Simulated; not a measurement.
# BiB: lattice vibrations and screening

This session takes BiB and sets out to relax the cell, relax to small forces and stress, get the zone-centre modes and read the electric field gradients at the nuclei.

Method: DFT PBE, scalar-relativistic, plane waves, PAW.

### Step 1. The structure to begin with

Symmetry: Fmm2, No. 42, orthorhombic system. Conventional cell: a = 3.498 Å, b = 9.769 Å, c = 6.054 Å, α = 90.00°, β = 90.00°, γ = 90.00°. B (site symmetry mm2) is surrounded by 3 Bi at 2.02 Å. Bi (site symmetry mm2) has 3 B at 2.02 Å as nearest neighbours.

Structure file:

```cif
data_structure
_symmetry_space_group_name_H-M 'Fmm2'
_symmetry_Int_Tables_number 42
_cell_length_a 3.4981
_cell_length_b 9.7688
_cell_length_c 6.0539
_cell_angle_alpha 90.000
_cell_angle_beta 90.000
_cell_angle_gamma 90.000
_cell_volume 206.88
loop_
_atom_site_label
_atom_site_type_symbol
_atom_site_symmetry_multiplicity
_atom_site_Wyckoff_symbol
_atom_site_fract_x
_atom_site_fract_y
_atom_site_fract_z
_atom_site_occupancy
B1 B 4 a 0.50000 0.00000 0.50005 1
Bi1 Bi 4 a 0.50000 0.00000 0.16665 1
```

The cell was made up by rule, so the compound may not exist in this form.

### Step 2. Quick check of gap, pressure and forces

input.yaml reads:

```yaml
crystal:
  lattice:
    - [0.0, 4.8844219921, 3.0269378231]
    - [1.7490549217, 0.0, 3.0269378231]
    - [1.7490549217, 4.8844219921, 0.0]
  atoms:
    - { symbol: B, position: [4.865e-05, 4.865e-05, 0.99995135] }
    - { symbol: Bi, position: [0.66665134, 0.66665134, 0.33334866] }
basis:
  ecutwfc: 420
kpoints:
  mp_grid: { grid: [6, 6, 6] }
hamiltonian:
  xc: pbe
scf:
  occupations: { method: gaussian, width: 0.1 }
output:
  forces: true
  stress: true
  eigenvalues: true
```

The log of the run (excerpt; [...] marks lines left out):

```text
[...]
SCF converged after 6 iterations
Free energy (F): -12548.772574 eV
[...]
E sigma→0 (E₀):  -12548.771702 eV
Entropy (-TS):   -0.001745 eV (-0.873 meV/atom)
Fermi energy:    7.403194 eV
[...]
--- Forces (eV/Å), atoms counted from 1 ---
  atom   1  B     -0.00000000    -0.00000000     0.02759629
  atom   2  Bi     0.00000000     0.00000000    -0.02759121
[...]
--- Stress (GPa, compression-positive) ---
       39.212020      -0.000000       0.000000
       -0.000000      -0.369072      -0.000000
        0.000000      -0.000000      39.303483
  P = ⅓ Tr σ = 26.0488 GPa (260.488 kbar)
--- Band table (eV; the first three rows and the last of 46) ---
  k-point 0: bands = ["-16.0849", "-16.0847", "-16.0052", "-15.6959", "-15.6957", "-7.3544", "3.2219", "6.8473", "6.8537", "9.3409", "10.7795", "13.1309", "13.1882"]
[...]
```

It took 2 s on 1 thread of an x86-64 CPU, shared host; peak memory 0.4 GiB.

Read-out: pressure 26.0 GPa, largest force 0.03 eV/Å, gap on this mesh 0.13 eV. With stress or forces this large, a rough relaxation on a coarse mesh goes ahead of the careful one.

### Step 3. A loose first relaxation

input.yaml, as its differences from that of step 2:

```diff
@@ -11,3 +11,3 @@
 kpoints:
-  mp_grid: { grid: [6, 6, 6] }
+  mp_grid: { grid: [8, 8, 8] }
 hamiltonian:
@@ -20 +20,6 @@
   eigenvalues: true
+relax:
+  adjacent_minimum: "off"
+  f_tol: 0.05
+  max_steps: 80
+  cell: { stress_tol: 0.5 }
```

The log of the run:

```text
Warning: RAYON_NUM_THREADS=1 ignored (pool sized by the plan → 1); use --threads N
Engine: dft, x86_64-unknown-linux-gnu
Pseudopotentials: kind: paw
Pseudopotential: B, paw, valence charge 3, recommended cutoff 420 eV (normal), B.paw
Pseudopotential: Bi, paw, valence charge 15, recommended cutoff 420 eV (normal), Bi.paw
Functional definition: PBE
  parameter kappa = 0.804
  parameter beta = 0.06672455060314922
  exchange = pbe_x(kappa = kappa, mu = beta*pi^2/3)
  correlation = pbe_c(beta = beta)
Crystal: 2 atoms, lattice volume = 51.719 Å³
Basis set: ecut = 420 eV, 1003 PW (Γ), exchange–correlation on 80×48×72 points (8 copies of the dense FFT grid, shifted against one another)
Bands: 13, of which v1, the nominal top of the filled ones, is band 9 counted from 1 (8 counted from 0)
Symmetry: 4 space group operations
Space group: Fmm2 (ITA 42), of the structure as read, at distance tolerance 3.7e-5 Å
k-points: 95 of 512 (time reversal used)
Non-local potential: B, projectors of the file, l = 0: 2, l = 1: 2, l = 2: 1
Non-local potential: Bi, projectors of the file, l = 0: 2, l = 1: 2, l = 2: 2, l = 3: 2
PAW form: soft (Blöchl's): semilocal exchange-correlation on the pseudo side does not see the compensation charge
PAW one-centre angular grid: B, 110 points (default); XC on 64 Gauss nodes
PAW one-centre angular grid: Bi, 590 points (default); XC on 64 Gauss nodes
Initial density: superposition of atomic densities (neutral atoms: chi_scale 0, normalization atom), corrected by the library's trained network
Initial wavefunctions: pseudopotential atomic-orbital guess
Functional: x = pbe(κ = 0.804, μ = 0.2195149727645171), c = pbe(β = 0.06672455060314922)
SCF iter   1: F=—  HF=-12548.798949 eV  |F-HF|=—  |Δ(HF+E_count)|=         —  Δρ=3.28e-3  dr2=8.70e-3  ethr=1.77e-3  ⟨swp⟩=5.9  Hψ=7397  notcnv=0
preconditioner: auto → none  [insulator: Δε(μ)=0.718 eV  Ē_g=20.470 eV  σ=0.100 eV  W_gap=1.00  n_scr=12 (ndim 8)  ℏωp=21.9 eV  f_vac=0.208  D(μ)=0.00/eV (n_scr^D=0)  ε∞_Penn≈2.1]
SCF iter   2: F=—  HF=-12548.798885 eV  |F-HF|=—  |Δ(HF+E_count)|=   6.47e-5  Δρ=1.23e-3  dr2=1.06e-3  ethr=4.84e-5  ⟨swp⟩=2.6  Hψ=2891  notcnv=0
SCF iter   3: F=—  HF=-12548.799348 eV  |F-HF|=—  |Δ(HF+E_count)|=   4.64e-4  Δρ=6.54e-4  dr2=2.31e-4  ethr=5.86e-6  ⟨swp⟩=2.0  Hψ=1545  notcnv=0
SCF iter   4: F=—  HF=-12548.799600 eV  |F-HF|=—  |Δ(HF+E_count)|=   2.52e-4  Δρ=1.50e-4  dr2=1.25e-5  ethr=1.29e-6  ⟨swp⟩=2.1  Hψ=1492  notcnv=0
SCF iter   5: F=—  HF=-12548.799642 eV  |F-HF|=—  |Δ(HF+E_count)|=   4.18e-5  Δρ=2.60e-5  dr2=3.42e-7  ethr=6.96e-8  ⟨swp⟩=2.0  Hψ=1601  notcnv=0
SCF iter   6: F=-12548.799643 eV  HF=-12548.799643 eV  |F-HF|=3.28e-9  |Δ(HF+E_count)|=   1.09e-6  Δρ=2.39e-6  dr2=1.82e-9  ethr=5.56e-10  ⟨swp⟩=8.7  Hψ=7575  notcnv=0
SCF 1 converged in 6 iterations: F = -12548.799643 eV  dr2 = 1.82e-9
relax step   1: F+E_penalty+E_count = -12548.79964333 eV  Δ(F+E_penalty+E_count) = +0.000e0 eV  max|allowed force component| = 2.948e-2 eV/Å  Δτ_max = 0.0000 Å  P = +26.082 GPa  Ω = 51.719 Å³  (6 SCF iters, dr2 threshold 1.00e-7 eV, accepted)
Crystal: 2 atoms, lattice volume = 56.859 Å³
Basis set: ecut = 420 eV, 1121 PW (Γ), exchange–correlation on 80×48×72 points (8 copies of the dense FFT grid, shifted against one another)
Initial density: handed on by an earlier stage of this run
Initial wavefunctions: those handed on with the density
iter 1 solved again at ethr=2.40e-3 eV; its pass at ethr=3.10e-3 eV (dr2=4.32e-1 eV) is discarded
SCF iter   1: F=—  HF=-12549.783916 eV  |F-HF|=—  |Δ(HF+E_count)|=         —  Δρ=1.95e-2  dr2=4.35e-1  ethr=2.40e-3  ⟨swp⟩=1.0  Hψ=10274  notcnv=0
preconditioner: auto → none  [insulator: Δε(μ)=0.666 eV  Ē_g=19.911 eV  σ=0.100 eV  W_gap=1.00  n_scr=12 (ndim 8)  ℏωp=20.9 eV  f_vac=0.232  D(μ)=0.00/eV (n_scr^D=0)  ε∞_Penn≈2.1]
SCF iter   2: F=—  HF=-12549.680575 eV  |F-HF|=—  |Δ(HF+E_count)|=   1.03e-1  Δρ=9.39e-3  dr2=8.28e-2  ethr=2.40e-3  ⟨swp⟩=3.1  Hψ=2164  notcnv=0  defer=1
SCF iter   3: F=—  HF=-12549.658564 eV  |F-HF|=—  |Δ(HF+E_count)|=   2.20e-2  Δρ=2.09e-3  dr2=1.90e-3  ethr=4.60e-4  ⟨swp⟩=2.3  Hψ=2552  notcnv=0
SCF iter   4: F=—  HF=-12549.658235 eV  |F-HF|=—  |Δ(HF+E_count)|=   3.29e-4  Δρ=5.34e-4  dr2=1.35e-4  ethr=1.05e-5  ⟨swp⟩=2.3  Hψ=1786  notcnv=0
SCF iter   5: F=—  HF=-12549.658202 eV  |F-HF|=—  |Δ(HF+E_count)|=   3.29e-5  Δρ=1.16e-4  dr2=4.05e-6  ethr=7.52e-7  ⟨swp⟩=2.5  Hψ=2060  notcnv=0
SCF iter   6: F=-12549.658205 eV  HF=-12549.658205 eV  |F-HF|=5.71e-8  |Δ(HF+E_count)|=   3.25e-6  Δρ=1.31e-5  dr2=1.42e-7  ethr=1.11e-9  ⟨swp⟩=5.7  Hψ=7400  notcnv=0
SCF 2 converged in 6 iterations: F = -12549.658205 eV  dr2 = 1.42e-7
relax step   2: F+E_penalty+E_count = -12549.65820529 eV  Δ(F+E_penalty+E_count) = -8.586e-1 eV  max|allowed force component| = 1.046e-2 eV/Å  Δτ_max = 0.0003 Å  P = +10.787 GPa  Ω = 56.859 Å³  energy of the carried Pulay correction = -2.241e-3 eV  (6 SCF iters, dr2 threshold 2.00e-7 eV, accepted)
Crystal: 2 atoms, lattice volume = 60.715 Å³
Basis set: ecut = 420 eV, 1189 PW (Γ), exchange–correlation on 80×48×72 points (8 copies of the dense FFT grid, shifted against one another)
iter 1 solved again at ethr=1.09e-3 eV; its pass at ethr=3.10e-3 eV (dr2=1.97e-1 eV) is discarded
SCF iter   1: F=—  HF=-12549.973482 eV  |F-HF|=—  |Δ(HF+E_count)|=         —  Δρ=1.24e-2  dr2=1.98e-1  ethr=1.09e-3  ⟨swp⟩=1.0  Hψ=10004  notcnv=0
preconditioner: auto → none  [insulator: Δε(μ)=0.558 eV  Ē_g=9.836 eV  σ=0.100 eV  W_gap=1.00  n_scr=12 (ndim 8)  ℏωp=13.5 eV  f_vac=0.215  D(μ)=0.00/eV (n_scr^D=0)  ε∞_Penn≈2.9]
SCF iter   2: F=—  HF=-12549.933377 eV  |F-HF|=—  |Δ(HF+E_count)|=   4.01e-2  Δρ=7.18e-3  dr2=5.54e-2  ethr=1.09e-3  ⟨swp⟩=3.0  Hψ=2084  notcnv=0
SCF iter   3: F=—  HF=-12549.919694 eV  |F-HF|=—  |Δ(HF+E_count)|=   1.37e-2  Δρ=1.44e-3  dr2=1.07e-3  ethr=3.08e-4  ⟨swp⟩=2.2  Hψ=2413  notcnv=0
SCF iter   4: F=—  HF=-12549.919499 eV  |F-HF|=—  |Δ(HF+E_count)|=   1.95e-4  Δρ=4.13e-4  dr2=9.57e-5  ethr=5.93e-6  ⟨swp⟩=2.4  Hψ=1862  notcnv=0
SCF iter   5: F=—  HF=-12549.919486 eV  |F-HF|=—  |Δ(HF+E_count)|=   1.30e-5  Δρ=9.57e-5  dr2=3.03e-6  ethr=5.32e-7  ⟨swp⟩=2.6  Hψ=2114  notcnv=0
SCF iter   6: F=—  HF=-12549.919488 eV  |F-HF|=—  |Δ(HF+E_count)|=   2.14e-6  Δρ=1.45e-5  dr2=2.00e-7  ethr=1.11e-9  ⟨swp⟩=8.0  Hψ=7061  notcnv=0
SCF iter   7: F=-12549.919488 eV  HF=-12549.919488 eV  |F-HF|=1.99e-9  |Δ(HF+E_count)|=   3.39e-8  Δρ=3.14e-6  dr2=5.83e-9  ethr=1.11e-9  ⟨swp⟩=5.0  Hψ=3905  notcnv=0
SCF 3 converged in 7 iterations: F = -12549.919488 eV  dr2 = 5.83e-9
relax step   3: F+E_penalty+E_count = -12549.91948828 eV  Δ(F+E_penalty+E_count) = -2.613e-1 eV  max|allowed force component| = 5.508e-3 eV/Å  Δτ_max = 0.0002 Å  P = +3.209 GPa  Ω = 60.715 Å³  energy of the carried Pulay correction = -3.796e-3 eV  (7 SCF iters, dr2 threshold 2.00e-7 eV, accepted)
[... 11 lines left out ...]
relax step   4: F+E_penalty+E_count = -12549.95707946 eV  Δ(F+E_penalty+E_count) = -3.759e-2 eV  max|allowed force component| = 3.085e-2 eV/Å  Δτ_max = 0.0005 Å  P = -0.372 GPa  Ω = 62.159 Å³  energy of the carried Pulay correction = -4.379e-3 eV  (6 SCF iters, dr2 threshold 2.00e-7 eV, accepted)
[... 11 lines left out ...]
relax step   5: F+E_penalty+E_count = -12549.95907103 eV  Δ(F+E_penalty+E_count) = -1.992e-3 eV  max|allowed force component| = 1.143e-2 eV/Å  Δτ_max = 0.0008 Å  P = -0.205 GPa  Ω = 60.971 Å³  energy of the carried Pulay correction = -3.945e-3 eV  (6 SCF iters, dr2 threshold 2.00e-7 eV, accepted)
[... 14 lines left out ...]
relax step   6: F+E_penalty+E_count = -12549.96218300 eV  Δ(F+E_penalty+E_count) = -3.112e-3 eV  max|allowed force component| = 1.624e-2 eV/Å  Δτ_max = 0.0017 Å  P = +0.203 GPa  Ω = 57.716 Å³  energy of the carried Pulay correction = -2.706e-3 eV  (9 SCF iters, accepted)
[... 11 lines left out ...]
relax step   7: F+E_penalty+E_count = -12549.96983642 eV  Δ(F+E_penalty+E_count) = -7.653e-3 eV  max|allowed force component| = 1.579e-2 eV/Å  Δτ_max = 0.0000 Å  P = +0.354 GPa  Ω = 57.716 Å³  stress off target by 6.08e-1 GPa  SCF on the basis re-selected at this cell (its energy is not comparable with the rows above)  (6 SCF iters)
[... 10 lines left out ...]
relax step   8: F+E_penalty+E_count = -12549.97028839 eV  Δ(F+E_penalty+E_count) = -4.520e-4 eV  max|allowed force component| = 5.238e-3 eV/Å  Δτ_max = 0.0018 Å  P = +0.171 GPa  Ω = 57.798 Å³  energy of the carried Pulay correction = -3.288e-5 eV  (5 SCF iters, dr2 threshold 2.00e-7 eV, accepted)
iter 1 solved again at ethr=2.24e-7 eV; its pass at ethr=3.10e-3 eV (dr2=4.04e-5 eV) is discarded
SCF iter   1: F=—  HF=-12549.970314 eV  |F-HF|=—  |Δ(HF+E_count)|=         —  Δρ=3.01e-5  dr2=1.73e-7  ethr=2.24e-7  ⟨swp⟩=3.6  Hψ=11388  notcnv=0
preconditioner: auto → Kerker (q_TF=auto, 2.246 Å⁻¹)  [metal: Δε(μ)=0.008 eV  Ē_g=9.621 eV  σ=0.100 eV  W_gap=0.04  n_scr=12 (ndim 8)  ℏωp=13.8 eV  f_vac=0.087  D(μ)=0.22/eV (n_scr^D=0)]
SCF iter   2: F=—  HF=-12549.970316 eV  |F-HF|=—  |Δ(HF+E_count)|=   2.44e-6  Δρ=1.63e-5  dr2=1.13e-7  ethr=9.64e-10  ⟨swp⟩=2.2  Hψ=1692  notcnv=0
SCF iter   3: F=—  HF=-12549.970321 eV  |F-HF|=—  |Δ(HF+E_count)|=   4.14e-6  Δρ=6.44e-6  dr2=1.37e-8  ethr=6.28e-10  ⟨swp⟩=2.0  Hψ=1613  notcnv=0
SCF iter   4: F=-12549.970321 eV  HF=-12549.970321 eV  |F-HF|=3.50e-8  |Δ(HF+E_count)|=   7.38e-7  Δρ=1.56e-6  dr2=1.48e-9  ethr=1.11e-11  ⟨swp⟩=4.6  Hψ=5968  notcnv=0
SCF 9 converged in 4 iterations: F = -12549.970321 eV  dr2 = 1.48e-9
relax step   9: F+E_penalty+E_count = -12549.97032139 eV  Δ(F+E_penalty+E_count) = -3.300e-5 eV  max|allowed force component| = 5.235e-3 eV/Å  Δτ_max = 0.0000 Å  P = +0.171 GPa  Ω = 57.798 Å³  stress off target by 3.30e-1 GPa  SCF on the basis re-selected at this cell (its energy is not comparable with the rows above)  (4 SCF iters)
basis re-selected at this cell: Δ(F+E_penalty+E_count) = -3.300e-5 eV, ΔP = -0.001 GPa vs the last step (what re-selecting the basis moved, of the pressure what is left beyond the Pulay correction that the steps carried, after the strain that the cell walked since its last selection, with what the two solves' SCF thresholds leave and, on support functions, any second-order correction that the steps lacked; it is no measure of the basis error at this ecutwfc). This SCF's stress stands 3.30e-1 GPa from its target on what of the cell is left free (relax.cell.stress_tol is 5.00e-1 GPa) and its largest allowed force component is 5.23e-3 eV/Å (relax.f_tol is 5.00e-2 eV/Å): within both
SCF converged after 4 iterations
Free energy (F): -12549.970321 eV
Harris-Foulkes:  -12549.970321 eV  (|F-HF|=3.50e-8)
Internal energy: -12549.969204 eV  (E = F + TS)
E sigma→0 (E₀):  -12549.969763 eV
Entropy (-TS):   -0.001118 eV (-0.559 meV/atom)
Fermi energy:    6.240085 eV
--- Per-component energies (eV) ---
  E_band       = -165.274772
  E_kinetic    = 346.397804
  E_local      = -1956.177026  (includes V_loc(G=0)·N_el)
  E_nonlocal   = 571.935601
  E_hartree    = 670.466502
  E_xc         = -179.380662
  E_vxc        = -177.396009  (∫ρ·V_xc dr)
  E_paw        = -10743.718121  (= ΣΔE_a)
  E_vpaw       = -290.968275  (= ΣTr[D̂ρ^β])
  E_aug_tail   = -0.000450  (compensation charges beyond the density's cutoff)
  E_ewald      = -1259.492852
  E_smearing   = -0.001118  (= −TS)
  E_closure    = 0.000000  (closes the sum)
  Σ components = -12549.970321   (vs F -12549.970321, Δ=0.00e0)
--- Forces (eV/Å), atoms counted from 1 ---
  atom   1  B     -0.00000000     0.00000000     0.00523536
  atom   2  Bi     0.00000000    -0.00000000    -0.00523397
  max |Σ_I F_I| component: 1.38e-6 eV/Å
--- Stress (GPa, compression-positive) ---
        0.330198       0.000000      -0.000000
        0.000000       0.002395      -0.000000
       -0.000000      -0.000000       0.179147
  P = ⅓ Tr σ = 0.1706 GPa (1.706 kbar)
--- Band table (eV; the first three rows and the last of 95) ---
  k-point 0: bands = ["-16.9333", "-16.9330", "-16.8889", "-16.7743", "-16.7729", "-7.0593", "3.7334", "4.9098", "4.9587", "6.2435", "9.1263", "10.3497", "10.4999"]
  k-point 1: bands = ["-16.9333", "-16.9214", "-16.8811", "-16.7778", "-16.7741", "-6.8855", "3.2708", "3.8409", "4.5282", "7.3827", "9.3636", "10.4821", "10.7431"]
  k-point 2: bands = ["-16.9359", "-16.8929", "-16.8600", "-16.7870", "-16.7762", "-6.3868", "1.1220", "3.7862", "4.1759", "7.6867", "9.1800", "10.2947", "11.7160"]
  k-point 94: bands = ["-16.9412", "-16.8513", "-16.8302", "-16.7989", "-16.7803", "-5.3220", "-1.5245", "3.0369", "5.9551", "7.3842", "7.7627", "11.4673", "12.1827"]
--- Relaxed structure (7 steps of the walk, 7 accepted, 2 SCFs on fresh bases) ---
  F+E_penalty+E_count = -12549.97032139 eV   max|allowed force component| = 5.235e-3 eV/Å   (the final SCF, on the basis selected at the relaxed cell)
  cell:  # Å, volume = 57.7984 Å³
    - [-4.364157036192943e-18, 4.413862178540382, 3.3650338338644468]
    - [1.945709013336614, -1.5627540690731888e-18, 3.3650338338644468]
    - [1.945709013336614, 4.413862178540382, 1.9571543754348087e-32]
  atoms:
    - { symbol: B, position: [5.4585504300110995e-5, 5.4585504300110995e-5, 0.9999454144956998] }
    - { symbol: Bi, position: [0.6666454044956998, 0.6666454044956998, 0.33335459550430024] }
```

It took 34 s on 1 thread of an x86-64 CPU, shared host; peak memory 0.47 GiB.

Step by step:

```
step  energy from step 1 (eV/cell)  largest force component (eV/Å)  pressure (GPa)  volume (Å³)
   1                        0.0000                          0.0295           26.08        51.72
   2                       -0.8586                          0.0105           10.79        56.86
   3                       -1.1198                          0.0055            3.21        60.71
   4                       -1.1574                          0.0308           -0.37        62.16
   5                       -1.1594                          0.0114           -0.21        60.97
   6                       -1.1625                          0.0162            0.20        57.72
   7                       -1.1702                          0.0158            0.35        57.72
   8                       -1.1706                          0.0052            0.17        57.80
   9                       -1.1707                          0.0052            0.17        57.80
```

Step 1 is the start. Steps 7, 9 each repeat the geometry before them on a plane-wave basis chosen anew, so the energy can jump there without any move.

Lengths and angles in the start's conventional setting:

|  | before | after | change |
| --- | --- | --- | --- |
| a (Å) | 3.498 | 3.891 | +11.2 % |
| b (Å) | 9.769 | 8.828 | -9.6 % |
| c (Å) | 6.054 | 6.730 | +11.2 % |
| volume (Å³/atom) | 25.86 | 28.90 | +11.8 % |
| shortest distance (Å) | 2.018 | 2.244 | +11.2 % |
| space group (0.01 Å) | Fmm2 | Fmm2 | same |

The run keeps the 4 symmetry operations of the start, so it could not have lowered the symmetry.

(Continued in part 2 of 4.)
